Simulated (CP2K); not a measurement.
# doublet C2H6Cl2Si+ at 3 levels

Aim: a comparison of 3 runs (PM3, GFN2-xTB, GFN1-xTB) of doublet C2H6Cl2Si+. 

Program for the calculation: CP2K 2026.2.

3 further runs of the same task are left out: 1 that didn't finish, 2 set aside as unsound or not needed.

### Step 1. The molecule

C2H6Cl2Si+: 11 atoms, total charge +1, spin state doublet. SMILES of the parent species: `C[Si](C)(Cl)Cl`. The coordinates come from a PBE0-D4/def2-TZVP relaxation. That shape belongs to the parent species and isn't relaxed for this state.

Bond lengths: C1–Si2 1.851 Å, Si2–C3 1.851 Å, Si2–Cl4 2.058 Å, Si2–Cl5 2.058 Å, C1–H6 1.093 Å, C1–H7 1.091 Å, C1–H8 1.093 Å, C3–H9 1.093 Å, C3–H10 1.091 Å, C3–H11 1.093 Å. Some angles: C1–Si2–C3 114.5°, C1–Si2–Cl4 108.6°, C1–Si2–Cl5 108.6°, C3–Si2–Cl4 108.6°, C3–Si2–Cl5 108.6°, Cl4–Si2–Cl5 107.7°, Si2–C1–H6 110.3°, Si2–C1–H7 110.5°, Si2–C1–H8 110.3°, Si2–C3–H9 110.3°.

### Step 2. A single-point energy at PM3 (run 1)

Input file molecule.inp:

```
&GLOBAL
  PROJECT molecule
  RUN_TYPE ENERGY
  PRINT_LEVEL MEDIUM
&END GLOBAL

&FORCE_EVAL
  METHOD Quickstep
  &DFT
    CHARGE 1
    MULTIPLICITY 2
    UNRESTRICTED_KOHN_SHAM T
    # Quickstep
    &QS
      METHOD PM3
      EPS_DEFAULT 1.0E-10
      &SE
        &COULOMB
          CUTOFF [angstrom] 50
          RC_RANGE [angstrom] 0
        &END COULOMB
        &EXCHANGE
          CUTOFF [angstrom] 50
          RC_RANGE [angstrom] 0
        &END EXCHANGE
      &END SE
    &END QS
    # no periodic images
    &POISSON
      PERIODIC NONE
      POISSON_SOLVER ANALYTIC
    &END POISSON
    # SCF settings
    &SCF
      SCF_GUESS ATOMIC
      EPS_SCF 1.0E-07
      MAX_SCF 100
      ADDED_MOS 2
      &DIAGONALIZATION
        ALGORITHM STANDARD
      &END DIAGONALIZATION
      &MIXING
        METHOD DIRECT_P_MIXING
        ALPHA 0.4
      &END MIXING
    &END SCF
    # extra output
    &PRINT
      &MOMENTS
        PERIODIC F
        REFERENCE COM
        MAX_MOMENT 1
      &END MOMENTS
      &MO ON
        ENERGIES T
        OCCUPATION_NUMBERS T
        NDIGITS 6
        &EACH
          QS_SCF 0
        &END EACH
        ADD_LAST NUMERIC
      &END MO
      &HIRSHFELD OFF
      &END HIRSHFELD
    &END PRINT
  &END DFT
  # atoms, cell and kinds
  &SUBSYS
    &CELL
      ABC 20.5 20.1 20
      PERIODIC NONE
    &END CELL
    &COORD
      C     -1.474780     0.260330     0.569630
      Si     0.049440     0.400780    -0.470390
      C      1.413930    -0.753620     0.009340
      Cl    -0.457830     0.039560    -2.432040
      Cl     0.750400     2.332220    -0.351670
      H     -1.240880     0.476080     1.614990
      H     -2.234960     0.966850     0.231850
      H     -1.886320    -0.749770     0.503510
      H      1.724400    -0.565080     1.039920
      H      2.278000    -0.616910    -0.643230
      H      1.078600    -1.790430    -0.071900
    &END COORD
    &TOPOLOGY
      &CENTER_COORDINATES
      &END CENTER_COORDINATES
    &END TOPOLOGY
  &END SUBSYS
&END FORCE_EVAL
```

Started as:

```
$ OMP_NUM_THREADS=1 cp2k.psmp molecule.inp > molecule.out
```

The program printed:

```text
CP2K| version string:                                       CP2K version 2026.2
[...]
 GLOBAL| Method name                                                        CP2K
[...]
 GLOBAL| Run type                                                         ENERGY
[...]
                             - Atoms:                                         11
[...]
                             - Spherical basis functions:                     26
[...]
 Number of electrons:                                                         16
[...]
     1 P_Mix/Diag. 0.40E+00    0.0     0.40758657       -31.4079033168 -3.14E+01
[...]
    82 DIIS/Diag.  0.45E-07    0.0     0.00000010       -37.8226538582 -4.26E-14
  *** SCF run converged in    82 steps ***
  Core-core repulsion energy [eV]:                           2069.52754792211726
  Core Hamiltonian energy [eV]:                             -1515.17251931728174
  Two-electron integral energy [eV]:                        -3167.12356242986698
  Electronic energy [eV]:                                   -3098.73430053221546
  Total energy [eV]:                                        -1029.20675261009842
  Atomic reference energy [eV]:                              1034.66947610381703
  Heat of formation [kcal/mol]:                               125.97340640018822
[...]
 SE_DIPOLE| Moment [Debye]          0.28032989       2.27351406      -2.66904043
 SE_DIPOLE| Derivative [a.u.]       0.00000000       0.00000000       0.00000000
 ENERGY| Total FORCE_EVAL ( QS ) energy [hartree]            -37.822653858235213
[...]
```

Wall time 0.51 s (1 thread of Arm Neoverse V1, shared host).

### Step 3. A single-point energy at GFN2-xTB (run 2)

Input file gas.inp:

```
&FORCE_EVAL
   METHOD QS
   &DFT
      CHARGE 1
      MULTIPLICITY 2
      LSD T
      &QS
         METHOD XTB
         EPS_DEFAULT 1.0E-10
         &XTB
            GFN_TYPE TBLITE
            &TBLITE
               METHOD GFN2
            &END TBLITE
            CHECK_ATOMIC_CHARGES F
         &END XTB
      &END QS
      ! cluster boundary conditions
      &POISSON
         PERIODIC NONE
         POISSON_SOLVER ANALYTIC
      &END POISSON
      ! self-consistent field
      &SCF
         SCF_GUESS ATOMIC
         EPS_SCF 1.0E-06
         MAX_SCF 150
         ADDED_MOS 4
         &DIAGONALIZATION
            ALGORITHM STANDARD
         &END DIAGONALIZATION
         &MIXING
            METHOD DIRECT_P_MIXING
            ALPHA 0.4
         &END MIXING
         &SMEAR ON
            METHOD FERMI_DIRAC
            ELECTRONIC_TEMPERATURE [K] 300
            FIXED_MAGNETIC_MOMENT 1.0
         &END SMEAR
      &END SCF
      ! extra output
      &PRINT
         &MOMENTS
            PERIODIC F
            REFERENCE COM
            MAX_MOMENT 1
         &END MOMENTS
         &MO ON
            ENERGIES T
            OCCUPATION_NUMBERS T
            NDIGITS 6
            &EACH
               QS_SCF 0
            &END EACH
            ADD_LAST NUMERIC
         &END MO
         &HIRSHFELD OFF
         &END HIRSHFELD
      &END PRINT
   &END DFT
   &SUBSYS
      &CELL
         ABC [angstrom] 16.5 16.1 16
         PERIODIC NONE
      &END CELL
      &COORD
         C      6.753700     8.039435     8.978155
         Si     8.277920     8.179885     7.938135
         C      9.642410     7.025485     8.417865
         Cl     7.770650     7.818665     5.976485
         Cl     8.978880    10.111325     8.056855
         H      6.987600     8.255185    10.023515
         H      5.993520     8.745955     8.640375
         H      6.342160     7.029335     8.912035
         H      9.952880     7.214025     9.448445
         H     10.506480     7.162195     7.765295
         H      9.307080     5.988675     8.336625
      &END COORD
   &END SUBSYS
&END FORCE_EVAL

&GLOBAL
   PROJECT gas
   RUN_TYPE ENERGY
   PRINT_LEVEL MEDIUM
&END GLOBAL
```

Started as:

```
$ OMP_NUM_THREADS=1 cp2k.psmp gas.inp > gas.out
```

The program printed:

```text
CP2K| version string:                                       CP2K version 2026.2
[...]
 GLOBAL| Method name                                                        CP2K
[...]
 GLOBAL| Run type                                                         ENERGY
[...]
                             - Atoms:                                         11
[...]
                             - Spherical basis functions:                     41
[...]
 Number of electrons:                                                         16
[...]
  *** SCF run converged in    32 steps ***
[...]
  Fermi energy:                                                -0.50625166197947
[...]
 TB_DIPOLE| Moment [Debye]         -0.37611197      -3.04907602       3.57865010
 TB_DIPOLE| Derivative [a.u.]       0.00000000       0.00000000       0.00000000
[...]
 ENERGY| Total FORCE_EVAL ( QS ) energy [hartree]            -17.734552684845518
[...]
```

Wall time 0.44 s (1 thread of Arm Neoverse V1, shared host).

### Step 4. The energy at GFN1-xTB (run 3)

Input file run.inp:

```
&FORCE_EVAL
   METHOD QUICKSTEP
   &DFT
      CHARGE 1
      MULTIPLICITY 2
      UNRESTRICTED_KOHN_SHAM T
      # Quickstep
      &QS
         METHOD XTB
         EPS_DEFAULT 1.0E-10
         &XTB
            GFN_TYPE 1
            CHECK_ATOMIC_CHARGES F
         &END
      &END
      &POISSON
         PERIODIC NONE
         POISSON_SOLVER ANALYTIC
      &END
      # SCF settings
      &SCF
         SCF_GUESS ATOMIC
         EPS_SCF 1.0E-06
         MAX_SCF 40
         &OT ON
            MINIMIZER CG
            PRECONDITIONER FULL_SINGLE_INVERSE
         &END
         &OUTER_SCF
            EPS_SCF 1.0E-06
            MAX_SCF 10
         &END
      &END
      # extra output
      &PRINT
         &MOMENTS
            PERIODIC F
            REFERENCE COM
            MAX_MOMENT 1
         &END
         &MO_CUBES
            NLUMO 3
            NHOMO -1
            WRITE_CUBE F
         &END
         &HIRSHFELD OFF
         &END
      &END
   &END
   &SUBSYS
      # box in angstrom
      &CELL
         ABC [angstrom] 20.5 20.1 20
         PERIODIC NONE
      &END
      &COORD
         C     -1.474780     0.260330     0.569630
         Si     0.049440     0.400780    -0.470390
         C      1.413930    -0.753620     0.009340
         Cl    -0.457830     0.039560    -2.432040
         Cl     0.750400     2.332220    -0.351670
         H     -1.240880     0.476080     1.614990
         H     -2.234960     0.966850     0.231850
         H     -1.886320    -0.749770     0.503510
         H      1.724400    -0.565080     1.039920
         H      2.278000    -0.616910    -0.643230
         H      1.078600    -1.790430    -0.071900
      &END
      &TOPOLOGY
         &CENTER_COORDINATES
         &END
      &END
   &END
&END

&GLOBAL
   PROJECT run
   RUN_TYPE ENERGY
   PRINT_LEVEL MEDIUM
&END
```

Started as:

```
$ OMP_NUM_THREADS=1 cp2k.psmp -i run.inp -o run.out
```

The program printed:

```text
CP2K| version string:                                       CP2K version 2026.2
[...]
 GLOBAL| Method name                                                        CP2K
[...]
 GLOBAL| Run type                                                         ENERGY
[...]
                             - Atoms:                                         11
[...]
                             - Spherical basis functions:                     47
[...]
 Number of electrons:                                                         16
[...]
     1 OT CG       0.80E-01    0.0     0.01731909       -17.4031842976 -1.74E+01
[...]
    13 OT CG       0.18E+00    0.0     0.00000054       -17.4323455946 -2.13E-10
  *** SCF run converged in    13 steps ***
[...]
 TB_DIPOLE| Moment [Debye]         -0.30421868      -2.46619415       2.89449762
 TB_DIPOLE| Derivative [a.u.]       0.00000000       0.00000000       0.00000000
[...]
 ENERGY| Total FORCE_EVAL ( QS ) energy [hartree]            -17.432345594563092
[...]
```

Wall time 0.63 s (1 thread of Arm Neoverse V1, shared host); peak memory 0.15 GiB.

### Step 5. Overview of the runs

```csv
run,level,SCF convergence threshold,iteration cap,energy (Eh),HOMO energy (eV),LUMO energy (eV),wall time
1,PM3,1e-07,100,-37.822654,-14.87,-10.02,0.51 s
2,GFN2-xTB,1e-06,150,-17.734553,-16.72,-16.52,0.44 s
3,GFN1-xTB,1e-06,40,-17.432346,-17.02,–,0.63 s
```

### Step 6. What came out

| quantity | value |
| --- | --- |
| run 3: total energy | -17.43235 Eh |
| run 3: HOMO energy (highest over α and β) | -17.02 eV |
| run 3: dispersion energy | -12.92 kJ/mol |

**Reading.** Force-field and semi-empirical energies have zeros of their own, so their totals don't compare. All runs together took 1.6 s, the longest 0.63 s.
